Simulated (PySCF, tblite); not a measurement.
# C4H9GeOP: geometry, infrared bands and NMR shifts

What infrared bands and NMR shifts should C4H9GeOP (`C=C(C)[C](=O)[GeH2][PH2]`) show?

Programs: tblite 0.8.0 and PySCF 2.14.0, with density-fitted response routines of our own. Each step states its level of theory. These are calculated values for one molecule in the gas phase, unless marked as measured. Atoms count from 0, in the outputs and in this text.

## (1) The molecule as given

16 atoms, charge 0, multiplicity 1; geometry from: force field or distance geometry start.

Bonds of the start (Å): C0–C1 1.32, C1–C2 1.49, C1–C3 1.47, C3–O4 1.25, C3–Ge5 1.94, Ge5–P6 2.30, C0–H7 1.07, C0–H8 1.10, C2–H9 1.12, C2–H10 1.09, C2–H11 1.10, Ge5–H12 1.55, Ge5–H13 1.55, P6–H14 1.46, P6–H15 1.47.

## (2) Optimising the geometry with GFN2-xTB

What the job is given:

```
{"job": {"kind": "relax", "xc": "GFN2-xTB", "basis": "xTB"}, "charge": 0, "multiplicity": 1}
C     -1.639800    -0.791000    -0.705300
C     -1.116600     0.322000    -0.217300
C     -2.028100     1.498000    -0.083800
C      0.287900     0.414400     0.196500
O      0.809300     1.438900     0.682600
Ge     1.322400    -1.213600    -0.024600
P      3.478700    -0.625900     0.531000
H     -1.090900    -1.704100    -0.840000
H     -2.699700    -0.778300    -0.989100
H     -2.800100     1.374400    -0.880900
H     -2.430600     1.472800     0.934200
H     -1.501700     2.438000    -0.326600
H      0.848300    -2.300600     0.976300
H      1.272000    -1.697500    -1.500300
H      3.513400    -0.566000     1.989500
H      3.768100     0.727500     0.049100
```

Started as:

```
OMP_NUM_THREADS=1 python probes_run.py task.json out
```

This one command runs all jobs of the session in turn.

What it wrote:

```text
step      E/eV     max force
  0    -587.12964    2.479
  1    -587.31822    2.523
  2    -587.54023    1.295
  3    -587.85765    1.036
  4    -587.95218    1.063
  5    -588.00827    0.718
  6    -588.02433    0.327
  7    -588.03295    0.266
  8    -588.04190    0.326
  9    -588.05105    0.344
 10    -588.05802    0.246
 11    -588.06468    0.214
 12    -588.07020    0.208
 13    -588.07437    0.147
 14    -588.07692    0.152
 15    -588.07852    0.147
 16    -588.07968    0.089
 17    -588.08058    0.080
 18    -588.08135    0.064
 19    -588.08208    0.085
 20    -588.08274    0.071
 21    -588.08324    0.050
 22    -588.08356    0.041
 23    -588.08381    0.049
 24    -588.08404    0.045
 25    -588.08428    0.042
 26    -588.08453    0.044
 27    -588.08483    0.042
 28    -588.08523    0.058
 29    -588.08573    0.056
 30    -588.08626    0.057
 31    -588.08676    0.055
 32    -588.08732    0.061
 33    -588.08803    0.082
 34    -588.08881    0.075
 35    -588.08947    0.059
 36    -588.08995    0.043
 37    -588.09037    0.056
 38    -588.09086    0.063
 39    -588.09144    0.054
 40    -588.09199    0.050
 41    -588.09245    0.049
 42    -588.09283    0.048
 43    -588.09314    0.046
 44    -588.09339    0.036
 45    -588.09359    0.040
 46    -588.09380    0.042
 47    -588.09401    0.037
 48    -588.09421    0.033
 49    -588.09437    0.031
 50    -588.09453    0.037
 51    -588.09476    0.047
 52    -588.09507    0.057
 53    -588.09541    0.046
 54    -588.09565    0.041
 55    -588.09579    0.032
 56    -588.09588    0.023
 57    -588.09595    0.022
 58    -588.09600    0.014
 59    -588.09603    0.016
 60    -588.09607    0.019
 61    -588.09615    0.025
 62    -588.09627    0.035
 63    -588.09646    0.038
 64    -588.09668    0.038
 65    -588.09685    0.027
 66    -588.09701    0.028
 67    -588.09715    0.028
 68    -588.09729    0.027
 69    -588.09747    0.032
 70    -588.09769    0.039
 71    -588.09791    0.038
 72    -588.09815    0.035
 73    -588.09838    0.038
 74    -588.09866    0.044
 75    -588.09910    0.042
 76    -588.09965    0.086
 77    -588.07219    0.737
 78    -588.10002    0.046
 79    -588.10020    0.039
 80    -588.10075    0.032
 81    -588.10088    0.031
 82    -588.10130    0.039
 83    -588.10147    0.027
 84    -588.10168    0.020
 85    -588.10175    0.022
 86    -588.10181    0.017
 87    -588.10184    0.011
 88    -588.10187    0.011
 89    -588.10190    0.010
```

Relaxation path: (not every step is listed)

```
step  energy from step 0 (eV)  largest force (eV/Å)
   0                   0.0000                2.4791
   1                  -0.1886                2.5226
   2                  -0.4106                1.2952
   3                  -0.7280                1.0358
   4                  -0.8225                1.0629
   5                  -0.8786                0.7180
   6                  -0.8947                0.3274
   7                  -0.9033                0.2656
   8                  -0.9123                0.3265
  15                  -0.9489                0.1467
  22                  -0.9539                0.0414
  29                  -0.9561                0.0555
  36                  -0.9603                0.0430
  43                  -0.9635                0.0460
  50                  -0.9649                0.0369
  57                  -0.9663                0.0216
  64                  -0.9670                0.0376
  71                  -0.9683                0.0378
  78                  -0.9704                0.0464
  84                  -0.9720                0.0203
  85                  -0.9721                0.0217
  86                  -0.9722                0.0166
  87                  -0.9722                0.0107
  88                  -0.9722                0.0114
  89                  -0.9723                0.0098
```

Close pairs (by a distance rule), those that changed most:

```
   bond  before (Å)  after (Å)  change (Å)
 C3–Ge5       1.942      2.038      +0.096
 P6–H15       1.465      1.387      -0.078
 P6–H14       1.460      1.390      -0.071
  C3–O4       1.248      1.211      -0.037
Ge5–H13       1.554      1.521      -0.033
Ge5–H12       1.552      1.521      -0.030
  C2–H9       1.117      1.086      -0.030
  C0–H8       1.097      1.078      -0.020
```

The final coordinates are the input of the step that follows.

## (3) Vibrational analysis with GFN2-xTB

What the job is given:

```
{"job": {"kind": "ir", "xc": "GFN2-xTB", "basis": "xTB"}, "charge": 0, "multiplicity": 1}
C     -1.689396    -0.832320    -0.745257
C     -1.182100     0.297137    -0.260150
C     -1.980184     1.545380    -0.048399
C      0.244892     0.391440     0.103140
O      0.740632     1.424102     0.496247
Ge     1.492737    -1.213685    -0.034079
P      3.606557    -0.693832     0.688456
H     -1.083060    -1.714004    -0.880403
H     -2.727045    -0.913650    -1.024408
H     -3.008701     1.414385    -0.372478
H     -1.965931     1.813448     1.007217
H     -1.527037     2.370399    -0.596164
H      0.924697    -2.405686     0.721729
H      1.522238    -1.728039    -1.464859
H      3.143965    -0.360584     1.955748
H      3.480137     0.614452     0.244700
```

What it wrote:

```text
mode    cm-1     km/mol
  1     -22.9     14.91
  2      23.1      0.06
  3      49.4      0.12
  4      67.5      2.06
  5      97.7      0.52
  6     177.3      7.38
  7     230.0     10.81
  8     266.3      0.97
  9     327.6     16.25
 10     330.4     14.46
 11     372.0      5.06
 12     418.6     19.76
 13     502.4      0.47
 14     582.0    382.78
 15     598.8     13.88
 16     631.8     12.15
 17     714.2      5.17
 18     749.4     30.85
 19     750.9    146.88
 20     846.5    224.58
 21     907.1     21.73
 22     916.6      2.61
 23     947.1     13.48
 24    1027.0     39.96
 25    1034.3      4.10
 26    1112.2      5.44
 27    1256.4     17.11
 28    1382.6      9.29
 29    1400.7      8.75
 30    1458.6      5.71
 31    1471.9      6.01
 32    1662.5    124.66
 33    1695.9    133.80
 34    1807.3    238.53
 35    1883.9    542.05
 36    2265.8    112.81
 37    2328.3    113.85
 38    3013.4     11.59
 39    3029.3      7.00
 40    3049.8     28.97
 41    3081.6      9.05
 42    3117.7     33.16
```

The strongest bands and the atoms that carry them (share of the mass-weighted mode):

```csv
cm⁻¹,km/mol,atoms
582,382.8,"H12 39 %, H13 23 %, H15 10 %"
751,146.9,"H14 47 %, H13 19 %, H15 18 %"
846,224.6,"H12 43 %, H13 43 %"
1662,124.7,"C3 35 %, C1 25 %, O4 22 %, C0 15 %"
1696,133.8,"C1 30 %, C3 23 %, C0 23 %, O4 20 %"
1807,238.5,"H12 55 %, H13 43 %"
1884,542.0,"H13 55 %, H12 43 %"
2328,113.8,"H15 67 %, H14 30 %"
```

## (4) Shielding tensors: PBE0/pcSseg-1

The job, as its differences from that of step 3:

```diff
@@ -1,2 +1,2 @@
-{"job": {"kind": "ir", "xc": "GFN2-xTB", "basis": "xTB"}, "charge": 0, "multiplicity": 1}
+{"job": {"kind": "nmr", "xc": "PBE0", "basis": "pcSseg-1"}, "charge": 0, "multiplicity": 1}
 C     -1.689396    -0.832320    -0.745257
```

With the program's defaults for keys left out, this is: GIAO PBE0/pcSseg-1 NMR shielding, non-relativistic, gas phase.

What it wrote:

```text
coarse grid: 61976 points
cycle   1  E = -2650.3094925171  dE =  9.585e-02  |g| = 1.127e+00  |ddm| = 3.810e+00
cycle   2  E = -2649.7443639806  dE =  5.651e-01  |g| = 1.983e+00  |ddm| = 2.858e+00
cycle   3  E = -2650.4289615138  dE = -6.846e-01  |g| = 4.470e-01  |ddm| = 2.562e+00
cycle   4  E = -2650.4658535973  dE = -3.689e-02  |g| = 1.005e-01  |ddm| = 4.666e-01
cycle   5  E = -2650.4672238133  dE = -1.370e-03  |g| = 2.964e-02  |ddm| = 1.250e-01
cycle   6  E = -2650.4674178742  dE = -1.941e-04  |g| = 1.387e-02  |ddm| = 4.470e-02
cycle   7  E = -2650.4674670346  dE = -4.916e-05  |g| = 3.166e-03  |ddm| = 1.589e-02
cycle   8  E = -2650.4674693489  dE = -2.314e-06  |g| = 8.395e-04  |ddm| = 4.749e-03
final grid: 129352 points
cycle   9  E = -2650.4674775374  dE =  3.052e-07  |g| = 1.575e-03  |ddm| = 3.455e-03
cycle  10  E = -2650.4674757073  dE =  1.830e-06  |g| = 3.399e-03  |ddm| = 4.451e-03
cycle  11  E = -2650.4674780639  dE = -2.357e-06  |g| = 2.048e-04  |ddm| = 3.141e-03
cycle  12  E = -2650.4674780737  dE = -9.718e-09  |g| = 3.436e-05  |ddm| = 2.108e-04
cycle  13  E = -2650.4674780739  dE = -2.292e-10  |g| = 1.045e-05  |ddm| = 3.757e-05
converged SCF energy = -2650.4674780739

GIAO shielding tensors (ppm)
atom      isotropic    diamagn.    paramagn.     s11        s22        s33       span
  0 C       45.403     256.673    -211.270    -68.344     50.386    154.166    222.509
  1 C       30.681     264.969    -234.288    -74.868     24.765    142.146    217.013
  2 C      166.985     244.067     -77.082    158.092    159.472    183.390     25.298
  3 C      -43.666     253.060    -296.726   -128.505    -79.050     76.556    205.061
  4 O     -460.952     403.826    -864.777  -1302.582   -432.249    351.975   1654.557
  5 Ge    1552.446    2759.199   -1206.754   1373.971   1571.966   1711.400    337.429
  6 P      646.981     966.472    -319.491    581.928    626.859    732.155    150.227
  7 H       25.385      33.884      -8.498     23.188     23.636     29.332      6.144
  8 H       24.974      30.907      -5.933     22.349     24.274     28.300      5.951
  9 H       30.107      28.811       1.295     25.802     29.300     35.218      9.415
 10 H       29.695      28.895       0.800     25.830     28.002     35.253      9.422
 11 H       29.509      28.910       0.599     25.283     28.202     35.041      9.758
 12 H       26.858      30.573      -3.715     19.762     23.416     37.395     17.633
 13 H       26.953      30.442      -3.489     19.565     23.604     37.688     18.122
 14 H       30.671      30.075       0.595     25.189     27.239     39.583     14.394
 15 H       30.094      30.227      -0.133     24.323     27.147     38.811     14.488
```

Run time: 2 min. Hardware: 1 thread of AMD EPYC, shared host; peak memory 0.89 GiB.

Shifts follow as δ = σ(reference) − σ, with reference shieldings (ppm) from runs at the same level and on the same kind of geometry: 1H TMS 31.72, 13C TMS 186.9, 17O H2O 336.1, 31P H3PO4 318.4, 73Ge GeMe4 1331. The references are single molecules in the gas phase, so shifts against H2O, NH3, PH3, H3PO4 or CFCl3 are not on the usual liquid scales and can be off by tens of ppm. Atoms listed in one row are averaged.

```csv
atoms,environment,σ (ppm),δ (ppm)
C3,carbonyl carbon,-43.7,230.6
C1,α carbon of a C=C–C=O unit,30.7,156.2
C0,β carbon of a C=C–C=O unit,45.4,141.5
C2,allylic methyl carbon,167.0,19.9
H8,hydrogen on a β carbon of a C=C–C=O unit,24.97,6.74
H7,hydrogen on a β carbon of a C=C–C=O unit,25.39,6.33
"H12, H13","hydrogen on a germanium bonded to C, P",26.91,4.81
"H9, H10, H11",hydrogen on an allylic methyl carbon,29.77,1.95
"H14, H15",hydrogen on a phosphorus bonded to Ge,30.38,1.33
O4,carbonyl oxygen,-461.0,797.0
Ge5,"germanium bonded to C, P, 2 H",1552,-221
P6,"phosphorus bonded to Ge, 2 H",647.0,-328.6
```

Charges from the same density, by scheme (e):

```csv
atoms,Mulliken,IAO,Hirshfeld,ESP fit
C0,-0.04,-0.28,-0.07,-0.62
C1,-0.43,-0.02,0.00,0.30
C2,-0.13,-0.43,-0.12,-0.55
C3,0.07,0.17,0.08,0.24
O4,-0.34,-0.39,-0.21,-0.42
Ge5,0.10,0.36,0.24,0.32
P6,-0.05,-0.06,-0.01,-0.32
```

Mayer bond orders: C0–C1 1.92, C1–C2 1.06, C1–C3 0.91, C3–O4 1.94, C3–Ge5 0.75, Ge5–P6 1.08.

## (5) Results

| quantity | value |
| --- | --- |
| strongest single infrared mode (GFN2-xTB) | 1884 cm⁻¹, 542 km/mol |
| zero-point energy (GFN2-xTB) | 68.0 kcal/mol |
| 13C shifts against TMS (PBE0/pcSseg-1) | 230.6, 156.2, 141.5, 19.9 ppm |
| 1H shifts against TMS (PBE0/pcSseg-1, means over atoms taken as alike) | 6.74, 6.33, 4.81, 1.95, 1.33 ppm |
| 17O shifts against H2O (PBE0/pcSseg-1) | 797.0 ppm |
| 73Ge shifts against GeMe4 (PBE0/pcSseg-1) | -221 ppm |
| 31P shifts against H3PO4 (PBE0/pcSseg-1) | -328.6 ppm |

Over 89 steps the energy fell by 0.972 eV; of the close pairs, C3–Ge5 changed most, 1.942 to 2.038 Å. The lowest mode is imaginary (23i cm⁻¹), so the xTB geometry is not a minimum. The strongest single mode, at 1884 cm⁻¹, moves mainly H13 and H12. GFN2-xTB is a fitted tight-binding method: band positions and strengths are rough. Its intensities can rank the bands wrongly. At PBE0/pcSseg-1: The largest span, 1655 ppm, is at O4, where the paramagnetic term is -865 ppm. Spin-orbit coupling is left out, which matters for shieldings and couplings at and beside the heavy atoms.
